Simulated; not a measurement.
# F₂H₈O₂Si₂: search for a transition state

Aim: find the saddle point of a ligand exchange through a proton shuttle that is to form Si1–O7, H6–O9, Si2–H8 and break Si1–Si2, H6–O7, H8–O9, prove it by its vibrations, and relax downhill on both sides to see what it joins.

Computed with an electronic-structure code, Gaussian basis. Level: PBE0-D4, def2-SVP first, then def2-TZVP.

190 further runs of the same task are left out: 190 set aside as unsound or not needed. Runs told in other sessions of the task aren't counted.

**1. Starting geometry**

The guess: 14 atoms, charge 0, spin multiplicity 1.

Atoms are counted from 1 here; the program's logs count them from 0.

Bond lengths: Si1–F3 1.610 Å, Si1–F4 1.656 Å, Si1–H5 1.452 Å, Si1–O7 1.839 Å, Si2–H10 1.470 Å, Si2–H11 1.462 Å, Si2–H12 1.478 Å, H6–O9 1.162 Å, O7–H13 0.957 Å, O9–H14 0.962 Å. Angles: F3–Si1–F4 91.9°, F3–Si1–H5 124.8°, F3–Si1–O7 88.8°, F4–Si1–H5 92.1°, F4–Si1–O7 178.1°, H5–Si1–O7 86.1°, H10–Si2–H11 104.9°, H10–Si2–H12 109.2°, H11–Si2–H12 103.7°, Si1–O7–H13 119.3°, H6–O9–H14 108.8°.

Coordinates:

```tsv
atom	x (Å)	y (Å)	z (Å)
Si1	-1.1635	-0.1627	-0.5024
Si2	0.2091	-0.5392	1.5787
F3	-1.5734	-1.6499	-0.9649
F4	-2.4153	-0.0953	0.5797
H5	-1.5968	1.0580	-1.1593
H6	1.0680	0.6215	-1.2637
O7	0.1983	-0.1941	-1.7372
H8	0.7824	0.7793	0.3761
O9	1.5701	1.3127	-0.4758
H10	0.0727	0.4326	2.6733
H11	-0.5748	-1.6977	2.0055
H12	1.5969	-1.0461	1.5504
H13	0.5439	-1.0368	-2.0319
H14	1.2824	2.2178	-0.6285
```

Distances that are to change: Si1–O7 1.84 Å, H6–O9 1.16 Å, Si2–H8 1.87 Å, Si1–Si2 2.52 Å, H6–O7 1.28 Å, H8–O9 1.28 Å.

**2. Constrained relaxation of the guess**

hold/in.yaml reads:

```yaml
crystal:
  periodic: [false, false, false]
  atoms:
    - {symbol: Si, position_ang: [-1.163500, -0.162700, -0.502400]}
    - {symbol: Si, position_ang: [0.209100, -0.539200, 1.578700]}
    - {symbol: F, position_ang: [-1.573400, -1.649900, -0.964900]}
    - {symbol: F, position_ang: [-2.415300, -0.095300, 0.579700]}
    - {symbol: H, position_ang: [-1.596800, 1.058000, -1.159300]}
    - {symbol: H, position_ang: [1.068000, 0.621500, -1.263700]}
    - {symbol: O, position_ang: [0.198300, -0.194100, -1.737200]}
    - {symbol: H, position_ang: [0.782400, 0.779300, 0.376100]}
    - {symbol: O, position_ang: [1.570100, 1.312700, -0.475800]}
    - {symbol: H, position_ang: [0.072700, 0.432600, 2.673300]}
    - {symbol: H, position_ang: [-0.574800, -1.697700, 2.005500]}
    - {symbol: H, position_ang: [1.596900, -1.046100, 1.550400]}
    - {symbol: H, position_ang: [0.543900, -1.036800, -2.031900]}
    - {symbol: H, position_ang: [1.282400, 2.217800, -0.628500]}
basis:
  gaussian: {orbitals: def2-SVP}
hamiltonian: {xc: pbe0, dispersion: d4}
relax: {f_tol: 0.04, max_steps: 150, escape_saddle: false, constraints: [{distance: [0, 6]}, {distance: [5, 8]}, {distance: [1, 7]}, {distance: [0, 1]}, {distance: [5, 6]}, {distance: [7, 8]}]}
```

Launch:

```bash
$ dft run in.yaml --threads 4 --pin off --events-out ev --progress --plain --max-ram 41984MiB --backend cpu
```

The runs that follow: Force constants to start from; Saddle search in the small basis; Saddle search in triple zeta; Vibrations at the point found; Relaxing after a step of 0.30 Å one way along the mode; Relaxing after a step of 0.30 Å the other way along the mode.

**Question.** What will these runs give? Wanted: imaginary mode; barrier from the start side; barrier from the end side; energy of the step; pairs that change; zero-point energy at the saddle.

As calculated:

| quantity | value |
| --- | --- |
| imaginary mode | 1066i cm⁻¹ |
| barrier from the start side | 38.7 kcal/mol |
| barrier from the end side | 60.8 kcal/mol |
| energy of the step | -22.1 kcal/mol |
| pairs that change | Si1–O7 formed, Si2–H8 formed, H6–O9 formed, Si1–Si2 broken, H6–O7 broken, H8–O9 broken |
| zero-point energy at the saddle | 2.308 eV |

What this shows: The point has a single imaginary mode (1066i cm⁻¹), as a transition state must. Going downhill both ways gives the intended start and end. At PBE0-D4/def2-TZVP the electronic barrier is 38.7 kcal/mol, about 65 kT at 298 K, and the step runs 22.1 kcal/mol downhill. The barrier is thin enough for tunnelling; the leading (Wigner) term alone is a factor of 2.1 at 298 K. A step off the saddle overshot and began above it in energy, so the link to its end is likely but not proven. Lower complexes than these ends may exist.

Time and hardware: 198 of the runs behind this (inputs of 3 to 14 atoms) took 0.15 s to 1.9 min of wall time each (median 1.2 s), on 4 threads of AMD EPYC 7R13, plus one NVIDIA H100 GPU for 61 of the runs. Among them: PBE0-D4/def2-TZVP relaxation (6 runs, 3 to 8 atoms), 0.6 to 9.5 s each on 4 threads, plus one NVIDIA H100 GPU for one of the runs; PBE0-D4/def2-SVP (5 runs, 14 atoms), 1.2 s to 1.7 min each on 4 threads; PBE0-D4/def2-TZVP vibrational analysis (9 runs, 3 to 14 atoms), 0.6 s to 1.9 min each on 4 threads, plus one NVIDIA H100 GPU for 4 of the runs; PBE0-D4/def2-TZVP (2 runs, 14 atoms), 52 to 60 s each on one NVIDIA H100 GPU, with 4 threads. Each time covers all that its run computed. The hosts and some GPUs were shared, and the program was a development build.
